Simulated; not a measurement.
# Cu on a two-dimensional sheet of SnTeSe of the 1H type: a probe moved over the surface at fixed height

How does the energy of Cu on a two-dimensional sheet of SnTeSe of the 1H type (3 atoms of substrate and one adsorbate in a 1 × 1 cell) change over two coordinates at once? A grid of runs gives the map.

Method: DFT PBE+D3(BJ), scalar-relativistic, plane waves, PAW.

2 further runs of the same task are left out: 2 set aside as unsound or not needed.

### 1 The starting structure

It takes space group P3m1 (No. 156, trigonal). Conventional cell: a = 3.687 Å, b = 3.687 Å, c = 32.000 Å, α = 90.00°, β = 90.00°, γ = 120.00°. Around Sn (site symmetry 3m) lie 3 Se at 2.71 Å and 3 Te at 3.20 Å. Se (site symmetry 3m) has 3 Sn at 2.71 Å as nearest neighbours. Te (site symmetry 3m) has 3 Sn at 3.20 Å as nearest neighbours.

Structure file:

```
CELL_PARAMETERS angstrom
3.68745 0.00000 0.00000
-1.84372 3.19342 0.00000
0.00000 0.00000 32.00000
ATOMIC_POSITIONS crystal
Sn 0.00000 0.00000 0.50738
Se 0.33333 0.66667 0.56003
Te 0.33333 0.66667 0.43259
```

This sheet was relaxed beforehand with the same method; its gap on the mesh is none (metal).

### 2 Plan of the scan

Atoms count from 1 in the order of the input.

Cu is moved over the surface cell at a fixed height above a rigid substrate; the origin of the map has the adsorbate above Se2; the height is held at 3.00 Å.

The axes are (1) position of Cu4 along the first surface vector, from above Se2: 6 values from 0.000 to 0.833, periodic; (2) position of Cu4 along the second surface vector, from above Se2: 6 values from 0.000 to 0.833, periodic.

Nothing else is relaxed. Points are written as (first, second).

The two vectors of the plane (Å): (3.687, 0.000, 0.000); (-1.844, 3.193, 0.000).

Below, 8 of the grid's runs; all are launched alike.

### 3 Point (0/6, 0/6) of the map's two axes

The cell repeats along c, and a dipole correction in the vacuum removes the field between the copies.

File input.yaml:

```yaml
crystal:
  lattice:
    - [3.6874454893, 0.0, 0.0]
    - [-1.8437227446, 3.1934214688, 0.0]
    - [0.0, 0.0, 21.0779514953]
  atoms:
    - { symbol: Sn, position: [0.0, 0.0, 0.3033147196] }
    - { symbol: Se, position: [0.3333333333, 0.6666666667, 0.3832417727] }
    - { symbol: Te, position: [0.3333333333, 0.6666666667, 0.1897717623] }
    - { symbol: Cu, position: [0.3333333333, 0.6666666667, 0.5255705944], spin: 1.0 }
basis:
  ecutwfc: 420
kpoints:
  mp_grid: { grid: [9, 9, 1] }
hamiltonian:
  xc: pbe
  dispersion: d3bj
scf:
  occupations: { method: gaussian, width: 0.1 }
output:
  forces: true
  eigenvalues: true
  populations: true
magnetization:
  spin_polarized: true
efield:
  axis: 3
  dipole_correction: true
  ramp_width: 0.04
```

Command:

```console
dft run input.yaml --threads 1 --pin off --max-ram 3072MiB --backend cpu --events-out ev --progress --plain --runs-dir out
```

Log, shortened:

```text
Warning: RAYON_NUM_THREADS=1 ignored (pool sized by the plan → 1); use --threads N
[...]
Pseudopotentials: kind: paw
Pseudopotential: Sn, paw, valence charge 14, recommended cutoff 420 eV (normal), Sn.paw
Pseudopotential: Se, paw, valence charge 16, recommended cutoff 420 eV (normal), Se.paw
Pseudopotential: Te, paw, valence charge 16, recommended cutoff 420 eV (normal), Te.paw
Pseudopotential: Cu, paw, valence charge 19, recommended cutoff 420 eV (normal), Cu.paw
Functional definition: PBE
[...]
Crystal: 4 atoms, lattice volume = 248.205 Å³
Basis set: ecut = 420 eV, 4871 PW (Γ), exchange–correlation on 50×50×288 points (8 copies of the dense FFT grid, shifted against one another)
Bands: 40, of which v1, the nominal top of the filled ones, is band 33 counted from 1 (32 counted from 0)
Symmetry: 6 space group operations
k-points: 12 of 81 (time reversal used)
[...]
Starting moments: Σ|m| = 1 μB on 1 of 4 sites
[...]
SCF iter   1: F=—  HF=-25098.005912 eV  |F-HF|=—  |Δ(HF+E_count)|=         —  Δρ=5.90e-2 (↑3.65e-2 ↓5.90e-2)  dr2=5.44e1  dr2_m=3.06e-1  M=1.287 μB ∫|m|=1.366 μB  β_m=1.00  ethr=3.10e-3  p=-0.000 e·Å  D=-3.86e-6 V/Å  ΔV_dip=0.00 eV  dr2_dipole=2.04e1  V_vac-E_F(+/−)=4.56/4.56 eV  [...]
spin=Collinear: LDOS preconditioning applied to the charge; magnetization (m = ρ↑ − ρ↓) channel mixes plain (no charge-response kernel on spin).
[...]
spin-set hold released at iteration 7 (site moments contracting): the magnetisation degrees of freedom join the quasi-Newton model from the next iteration; the mixer history was flushed
[...]
WARN: the starting moments were not kept: the SCF closed with an absolute magnetisation of 2.3e-5 μB, where they sum to 1 μB in size (1 site). That is at most 0.1 of that sum. Measured as dr2_m measures the in/out step, that magnetisation stands 4.4e-11 eV from none, at or under the [...]
SCF converged after 17 iterations
Magnetization: -0.0000 μB (32.5000 up, 32.5000 down)
Absolute magnetization: 0.0000 μB (∫|ρ↑−ρ↓|, with the PAW one-centre terms)
Spin contamination: 0.0000 ħ² per cell (⟨S²⟩ above its minimum at these occupations)
Per-site moments (μB) at R_I (Å): [(9.7692450842452e-8, 1.11989209200944), (4.613288763017354e-7, 1.11989209200944), (-1.2566450967939007e-5, 1.3212934397185288), (5.303673334638952e-7, 1.2375000000725187)]
Free energy (F): -25097.278760 eV
[...]
E sigma→0 (E₀):  -25097.275007 eV
Entropy (-TS):   -0.007505 eV (-1.876 meV/atom)
Fermi energy:    1.009638 eV
Dipole field:    D = 0.017084 V/Å  (p = 0.023434 e·Å, saw-weighted, corrected)
Work function:   Φ+ = 4.6221 eV   Φ− = 4.9822 eV
Levels:          The Fermi level and band energies are counted from a zero that moves with the ramp; work functions are not
[...]
--- Forces (eV/Å), atoms counted from 1 ---
  atom   1  Sn    -0.00000000    -0.00000000    -0.30093264
  atom   2  Se    -0.00000000     0.00000000     0.70395686
  atom   3  Te    -0.00000000     0.00000000     0.05842328
  atom   4  Cu     0.00000000    -0.00000000    -0.46143639
[...]
--- Band table (eV; the first three rows and the last of 24) ---
[...]
--- Löwdin populations: 4 sites ---
  site symbol       q [e]    m [muB]
     0     Sn     13.6880     0.0000
     1     Se     16.2495     0.0000
     2     Te     15.9960    -0.0000
     3     Cu     18.8880     0.0000
  spilling = 0.002746 (of n_electrons = 65.000000)
```

It took 45 s on 1 thread of Arm Neoverse V1, shared host; peak memory 0.58 GiB.

Read from this run: work function 4.62 eV (top face), 4.98 eV (bottom face); dipole along +c 0.023 e·Å per cell.

### 4 The run at (0/6, 2/6) of the map's two axes

input.yaml, as its differences from that of step 3:

```diff
@@ -9,3 +9,3 @@
     - { symbol: Te, position: [0.3333333333, 0.6666666667, 0.1897717623] }
-    - { symbol: Cu, position: [0.3333333333, 0.6666666667, 0.5255705944], spin: 1.0 }
+    - { symbol: Cu, position: [0.3333333333, 1.0, 0.5255705944], spin: 1.0 }
 basis:
```

Command:

```console
dft run input.yaml --threads 1 --pin off --max-ram 3072MiB --backend cpu --events-out ev --progress --plain --runs-dir out
```

Log, shortened:

```text
[...]
WARN: the starting moments were not kept: the SCF closed with an absolute magnetisation of 1.3e-5 μB, where they sum to 1 μB in size (1 site). That is at most 0.1 of that sum. Measured as dr2_m measures the in/out step, that magnetisation stands 1.1e-11 eV from none, at or under the [...]
SCF converged after 17 iterations
Magnetization: -0.0000 μB (32.5000 up, 32.5000 down)
Absolute magnetization: 0.0000 μB (∫|ρ↑−ρ↓|, with the PAW one-centre terms)
Spin contamination: 0.0000 ħ² per cell (⟨S²⟩ above its minimum at these occupations)
Per-site moments (μB) at R_I (Å): [(4.823294885524885e-8, 1.1198920919361286), (1.070449583532764e-6, 1.1198920919361286), (-4.55429329565505e-6, 1.3212934396563922), (1.090410326585449e-8, 1.337340397219057)]
Free energy (F): -25097.221884 eV
[...]
E sigma→0 (E₀):  -25097.218203 eV
Entropy (-TS):   -0.007363 eV (-1.841 meV/atom)
Fermi energy:    0.975817 eV
Dipole field:    D = 0.012789 V/Å  (p = 0.017543 e·Å, saw-weighted, corrected)
Work function:   Φ+ = 4.7127 eV   Φ− = 4.9823 eV
Levels:          The Fermi level and band energies are counted from a zero that moves with the ramp; work functions are not
[...]
--- Forces (eV/Å), atoms counted from 1 ---
  atom   1  Sn    -0.00204556    -0.01693389    -0.24026690
  atom   2  Se    -0.02243587     0.04595270     0.62945865
  atom   3  Te    -0.00700726     0.03016538     0.07081208
  atom   4  Cu     0.03148864    -0.05918567    -0.46000573
[...]
--- Band table (eV; the first three rows and the last of 82) ---
[...]
--- Löwdin populations: 4 sites ---
  site symbol       q [e]    m [muB]
     0     Sn     13.6849    -0.0000
     1     Se     16.2470     0.0000
     2     Te     15.9967    -0.0000
     3     Cu     18.8972    -0.0000
  spilling = 0.002679 (of n_electrons = 65.000000)
```

Wall time 2.6 min (1 thread of Arm Neoverse V1, shared host); peak memory 0.87 GiB.

From the log: work function 4.71 eV (top face), 4.98 eV (bottom face); dipole along +c 0.018 e·Å per cell.

### 5 Changed: mp_grid.grid [3, 3, 1], occupations.method methfessel_paxton, occupations.width 0.05

input.yaml, as its differences from that of step 4:

```diff
@@ -13,3 +13,3 @@
 kpoints:
-  mp_grid: { grid: [9, 9, 1] }
+  mp_grid: { grid: [3, 3, 1] }
 hamiltonian:
@@ -18,3 +18,3 @@
 scf:
-  occupations: { method: gaussian, width: 0.1 }
+  occupations: { method: methfessel_paxton, width: 0.05 }
 output:
@@ -22,3 +22,2 @@
   eigenvalues: true
-  populations: true
 magnetization:
```

Command:

```console
dft run input.yaml --threads 1 --pin off --max-ram 3072MiB --backend cpu --events-out ev --progress --plain --runs-dir out
```

Log, shortened:

```text
Warning: RAYON_NUM_THREADS=1 ignored (pool sized by the plan → 1); use --threads N
[...]
[... 6 set-up lines as earlier in the session ...]
[...]
Crystal: 4 atoms, lattice volume = 248.205 Å³
Basis set: ecut = 420 eV, 4871 PW (Γ), exchange–correlation on 50×50×288 points (8 copies of the dense FFT grid, shifted against one another)
Bands: 40, of which v1, the nominal top of the filled ones, is band 33 counted from 1 (32 counted from 0)
Symmetry: 1 space group operations
k-points: 5 of 9 (time reversal used)
[...]
Absolute magnetization: 1.3001 μB (∫|ρ↑−ρ↓|, with the PAW one-centre terms)
Spin contamination: 0.1707 ħ² per cell (⟨S²⟩ above its minimum at these occupations)
Per-site moments (μB) at R_I (Å): [(0.07331539636694016, 1.1198920919361286), (0.1020858056814887, 1.1198920919361286), (0.5613513246269134, 1.3212934396563922), (-0.11866793874193832, 1.337340397219057)]
Free energy (F): -25096.515095 eV
[...]
E sigma→0 (E₀):  -25096.515142 eV
Entropy (-TS):   0.000191 eV (0.048 meV/atom)
Fermi energy:    1.107899 eV
Dipole field:    D = 0.006591 V/Å  (p = 0.009041 e·Å, saw-weighted, corrected)
Work function:   Φ+ = 4.6267 eV   Φ− = 4.7657 eV
Levels:          The Fermi level and band energies are counted from a zero that moves with the ramp; work functions are not
[...]
--- Forces (eV/Å), atoms counted from 1 ---
  atom   1  Sn     0.01113343     0.00544854     0.57085122
  atom   2  Se    -0.03206230     0.00500649     0.55649249
  atom   3  Te    -0.01587261     0.04779087    -0.53532775
  atom   4  Cu     0.03680098    -0.05824479    -0.59202156
[...]
--- Band table (eV; the first three rows and the last of 10) ---
[...]
```

Wall time 26 s (1 thread of Arm Neoverse V1, shared host); peak memory 0.5 GiB.

```tsv
run	ending	energy change	gap (eV)	abs. moment (μB)	force (eV/Å)	cycles	time
step 4	converged	0	0.00	0.00	0.63	17	2.6 min
variant	converged	+175.8 meV/atom (σ→0)	0.00	1.30	0.60	25	26 s
```

Changing the k-point mesh and smearing moves the energy by +175.8 meV/atom (σ→0 values), and the absolute moment goes from 0.00 to 1.30 μB and the largest force goes from 0.63 to 0.60 eV/Å. More than one kind of setting changed, and this run alone doesn't tell their shares apart. Cost: 25 SCF cycles against 17, 26 s against 2.6 min. These settings are too coarse to quote as the system's properties.

### 6 The run at (2/6, 4/6) of the map's two axes

input.yaml, as its differences from that of step 4:

```diff
@@ -9,3 +9,3 @@
     - { symbol: Te, position: [0.3333333333, 0.6666666667, 0.1897717623] }
-    - { symbol: Cu, position: [0.3333333333, 1.0, 0.5255705944], spin: 1.0 }
+    - { symbol: Cu, position: [0.6666666667, 1.3333333333, 0.5255705944], spin: 1.0 }
 basis:
```

Command:

```console
dft run input.yaml --threads 1 --pin off --max-ram 3072MiB --backend cpu --events-out ev --progress --plain --runs-dir out
```

Log, shortened:

```text
[...]
WARN: the starting moments were not kept: the SCF closed with an absolute magnetisation of 8.1e-6 μB, where they sum to 1 μB in size (1 site). That is at most 0.1 of that sum. Measured as dr2_m measures the in/out step, that magnetisation stands 3.7e-12 eV from none, at or under the [...]
SCF converged after 17 iterations
Magnetization: 0.0000 μB (32.5000 up, 32.5000 down)
Absolute magnetization: 0.0000 μB (∫|ρ↑−ρ↓|, with the PAW one-centre terms)
Spin contamination: 0.0000 ħ² per cell (⟨S²⟩ above its minimum at these occupations)
Per-site moments (μB) at R_I (Å): [(-1.5287769245557307e-7, 1.11989209200944), (6.198578621541608e-7, 1.11989209200944), (1.0881366707141553e-6, 1.3212934397185285), (-2.402220143421598e-7, 1.5174404482246775)]
Free energy (F): -25097.182893 eV
[...]
E sigma→0 (E₀):  -25097.179440 eV
Entropy (-TS):   -0.006906 eV (-1.727 meV/atom)
Fermi energy:    0.976788 eV
Dipole field:    D = 0.012294 V/Å  (p = 0.016863 e·Å, saw-weighted, corrected)
Work function:   Φ+ = 4.7196 eV   Φ− = 4.9787 eV
Levels:          The Fermi level and band energies are counted from a zero that moves with the ramp; work functions are not
[...]
--- Forces (eV/Å), atoms counted from 1 ---
  atom   1  Sn     0.00000000    -0.00000000    -0.21125878
  atom   2  Se    -0.00000000     0.00000000     0.51802013
  atom   3  Te    -0.00000000     0.00000000     0.08472289
  atom   4  Cu     0.00000000    -0.00000000    -0.39148223
[...]
--- Band table (eV; the first three rows and the last of 24) ---
[...]
--- Löwdin populations: 4 sites ---
  site symbol       q [e]    m [muB]
     0     Sn     13.6819    -0.0000
     1     Se     16.2465     0.0000
     2     Te     15.9978     0.0000
     3     Cu     18.9024    -0.0000
  spilling = 0.002636 (of n_electrons = 65.000000)
```

Wall time 48 s (1 thread of Arm Neoverse V1, shared host); peak memory 0.58 GiB.

From the log: work function 4.72 eV (top face), 4.98 eV (bottom face); dipole along +c 0.017 e·Å per cell.

### 7 Grid point (0/6, 1/6) of the map's two axes

input.yaml, as its differences from that of step 6:

```diff
@@ -9,3 +9,3 @@
     - { symbol: Te, position: [0.3333333333, 0.6666666667, 0.1897717623] }
-    - { symbol: Cu, position: [0.6666666667, 1.3333333333, 0.5255705944], spin: 1.0 }
+    - { symbol: Cu, position: [0.3333333333, 0.8333333333, 0.5255705944], spin: 1.0 }
 basis:
```

Command:

```console
dft run input.yaml --threads 1 --pin off --max-ram 3072MiB --backend cpu --events-out ev --progress --plain --runs-dir out
```

Log, shortened:

```text
[...]
WARN: the starting moments were not kept: the SCF closed with an absolute magnetisation of 1.2e-5 μB, where they sum to 1 μB in size (1 site). That is at most 0.1 of that sum. Measured as dr2_m measures the in/out step, that magnetisation stands 1.4e-11 eV from none, at or under the [...]
SCF converged after 18 iterations
Magnetization: -0.0000 μB (32.5000 up, 32.5000 down)
Absolute magnetization: 0.0000 μB (∫|ρ↑−ρ↓|, with the PAW one-centre terms)
Spin contamination: 0.0000 ħ² per cell (⟨S²⟩ above its minimum at these occupations)
Per-site moments (μB) at R_I (Å): [(3.588164304203664e-8, 1.1198920919361286), (2.5412035440122576e-7, 1.1198920919361286), (-7.128495792513643e-6, 1.3212934396563922), (2.692129224437841e-7, 1.2632001116626606)]
Free energy (F): -25097.262495 eV
[...]
E sigma→0 (E₀):  -25097.258798 eV
Entropy (-TS):   -0.007394 eV (-1.848 meV/atom)
Fermi energy:    0.995768 eV
Dipole field:    D = 0.015517 V/Å  (p = 0.021284 e·Å, saw-weighted, corrected)
Work function:   Φ+ = 4.6569 eV   Φ− = 4.9840 eV
Levels:          The Fermi level and band energies are counted from a zero that moves with the ramp; work functions are not
[...]
--- Forces (eV/Å), atoms counted from 1 ---
  atom   1  Sn     0.00394223    -0.01339669    -0.27994273
  atom   2  Se    -0.01877990     0.03351056     0.69640501
  atom   3  Te    -0.01077144     0.02522885     0.06075210
  atom   4  Cu     0.02560974    -0.04534329    -0.47720413
[...]
--- Band table (eV; the first three rows and the last of 82) ---
[...]
--- Löwdin populations: 4 sites ---
  site symbol       q [e]    m [muB]
     0     Sn     13.6872     0.0000
     1     Se     16.2486     0.0000
     2     Te     15.9961    -0.0000
     3     Cu     18.8911     0.0000
  spilling = 0.002724 (of n_electrons = 65.000000)
```

It took 2.7 min on 1 thread of Arm Neoverse V1, shared host; peak memory 0.9 GiB.

Read from this run: work function 4.66 eV (top face), 4.98 eV (bottom face); dipole along +c 0.021 e·Å per cell.

### 8 The run at (0/6, 3/6) of the map's two axes

input.yaml, as its differences from that of step 7:

```diff
@@ -9,3 +9,3 @@
     - { symbol: Te, position: [0.3333333333, 0.6666666667, 0.1897717623] }
-    - { symbol: Cu, position: [0.3333333333, 0.8333333333, 0.5255705944], spin: 1.0 }
+    - { symbol: Cu, position: [0.3333333333, 1.1666666667, 0.5255705944], spin: 1.0 }
 basis:
```

Command:

```console
dft run input.yaml --threads 1 --pin off --max-ram 3072MiB --backend cpu --events-out ev --progress --plain --runs-dir out
```

Log, shortened:

```text
Warning: RAYON_NUM_THREADS=1 ignored (pool sized by the plan → 1); use --threads N
[...]
[... 6 set-up lines as earlier in the session ...]
[...]
Crystal: 4 atoms, lattice volume = 248.205 Å³
Basis set: ecut = 420 eV, 4871 PW (Γ), exchange–correlation on 50×50×288 points (8 copies of the dense FFT grid, shifted against one another)
Bands: 40, of which v1, the nominal top of the filled ones, is band 33 counted from 1 (32 counted from 0)
Symmetry: 2 space group operations
k-points: 25 of 81 (time reversal used)
[...]
Starting moments: Σ|m| = 1 μB on 1 of 4 sites
[...]
WARN: the starting moments were not kept: the SCF closed with an absolute magnetisation of 9.3e-6 μB, where they sum to 1 μB in size (1 site). That is at most 0.1 of that sum. Measured as dr2_m measures the in/out step, that magnetisation stands 4.7e-12 eV from none, at or under the [...]
Per-site moments (μB) at R_I (Å): [(-4.5998886909505575e-8, 1.1198920919897775), (8.389157548118338e-7, 1.1198920919897775), (-4.888833249872591e-7, 1.3212934397018634), (-2.876107480121504e-7, 1.4525221850174561)]
Free energy (F): -25097.198252 eV
[...]
E sigma→0 (E₀):  -25097.194578 eV
Entropy (-TS):   -0.007348 eV (-1.837 meV/atom)
Fermi energy:    0.965619 eV
Dipole field:    D = 0.011506 V/Å  (p = 0.015783 e·Å, saw-weighted, corrected)
Work function:   Φ+ = 4.7396 eV   Φ− = 4.9821 eV
Levels:          The Fermi level and band energies are counted from a zero that moves with the ramp; work functions are not
[...]
--- Forces (eV/Å), atoms counted from 1 ---
  atom   1  Sn    -0.01149070    -0.00663416    -0.21745998
  atom   2  Se     0.00509621     0.00294230     0.56714211
  atom   3  Te     0.00961550     0.00555151     0.07491580
  atom   4  Cu    -0.00322142    -0.00185989    -0.42459714
[...]
--- Band table (eV; the first three rows and the last of 50) ---
[...]
--- Löwdin populations: 4 sites ---
  site symbol       q [e]    m [muB]
     0     Sn     13.6836    -0.0000
     1     Se     16.2460     0.0000
     2     Te     15.9971    -0.0000
     3     Cu     18.9006    -0.0000
  spilling = 0.002656 (of n_electrons = 65.000000)
```

Wall time 98 s (1 thread of Arm Neoverse V1, shared host); peak memory 0.7 GiB.

From the log: work function 4.74 eV (top face), 4.98 eV (bottom face); dipole along +c 0.016 e·Å per cell.

### 9 The run at (1/6, 2/6) of the map's two axes

input.yaml, as its differences from that of step 8:

```diff
@@ -9,3 +9,3 @@
     - { symbol: Te, position: [0.3333333333, 0.6666666667, 0.1897717623] }
-    - { symbol: Cu, position: [0.3333333333, 1.1666666667, 0.5255705944], spin: 1.0 }
+    - { symbol: Cu, position: [0.5, 1.0, 0.5255705944], spin: 1.0 }
 basis:
```

Command:

```console
dft run input.yaml --threads 1 --pin off --max-ram 3072MiB --backend cpu --events-out ev --progress --plain --runs-dir out
```

Log, shortened:

```text
[...]
WARN: the starting moments were not kept: the SCF closed with an absolute magnetisation of 2.2e-5 μB, where they sum to 1 μB in size (1 site). That is at most 0.1 of that sum. Measured as dr2_m measures the in/out step, that magnetisation stands 3.4e-11 eV from none, at or under the [...]
SCF converged after 17 iterations
Magnetization: -0.0000 μB (32.5000 up, 32.5000 down)
Absolute magnetization: 0.0000 μB (∫|ρ↑−ρ↓|, with the PAW one-centre terms)
Spin contamination: 0.0000 ħ² per cell (⟨S²⟩ above its minimum at these occupations)
Per-site moments (μB) at R_I (Å): [(2.3454822154214839e-7, 1.1198920919924469), (1.6504567906114761e-6, 1.1198920919924469), (-7.713882229621747e-6, 1.3212934397041258), (1.3054478534657494e-7, 1.313092177294831)]
Free energy (F): -25097.232314 eV
[...]
E sigma→0 (E₀):  -25097.228758 eV
Entropy (-TS):   -0.007111 eV (-1.778 meV/atom)
Fermi energy:    0.985280 eV
Dipole field:    D = 0.013894 V/Å  (p = 0.019058 e·Å, saw-weighted, corrected)
Work function:   Φ+ = 4.6889 eV   Φ− = 4.9817 eV
Levels:          The Fermi level and band energies are counted from a zero that moves with the ramp; work functions are not
[...]
--- Forces (eV/Å), atoms counted from 1 ---
  atom   1  Sn    -0.00000000    -0.02297013    -0.25145847
  atom   2  Se     0.00000000     0.05886564     0.65074720
  atom   3  Te     0.00000000     0.03971723     0.07064580
  atom   4  Cu    -0.00000000    -0.07561347    -0.46993328
[...]
--- Band table (eV; the first three rows and the last of 50) ---
[...]
--- Löwdin populations: 4 sites ---
  site symbol       q [e]    m [muB]
     0     Sn     13.6852     0.0000
     1     Se     16.2476     0.0000
     2     Te     15.9966    -0.0000
     3     Cu     18.8960    -0.0000
  spilling = 0.002686 (of n_electrons = 65.000000)
```

Wall time 1.7 min (1 thread of Arm Neoverse V1, shared host); peak memory 0.72 GiB.

From the log: work function 4.69 eV (top face), 4.98 eV (bottom face); dipole along +c 0.019 e·Å per cell.

(Continued in part 2 of 2.)
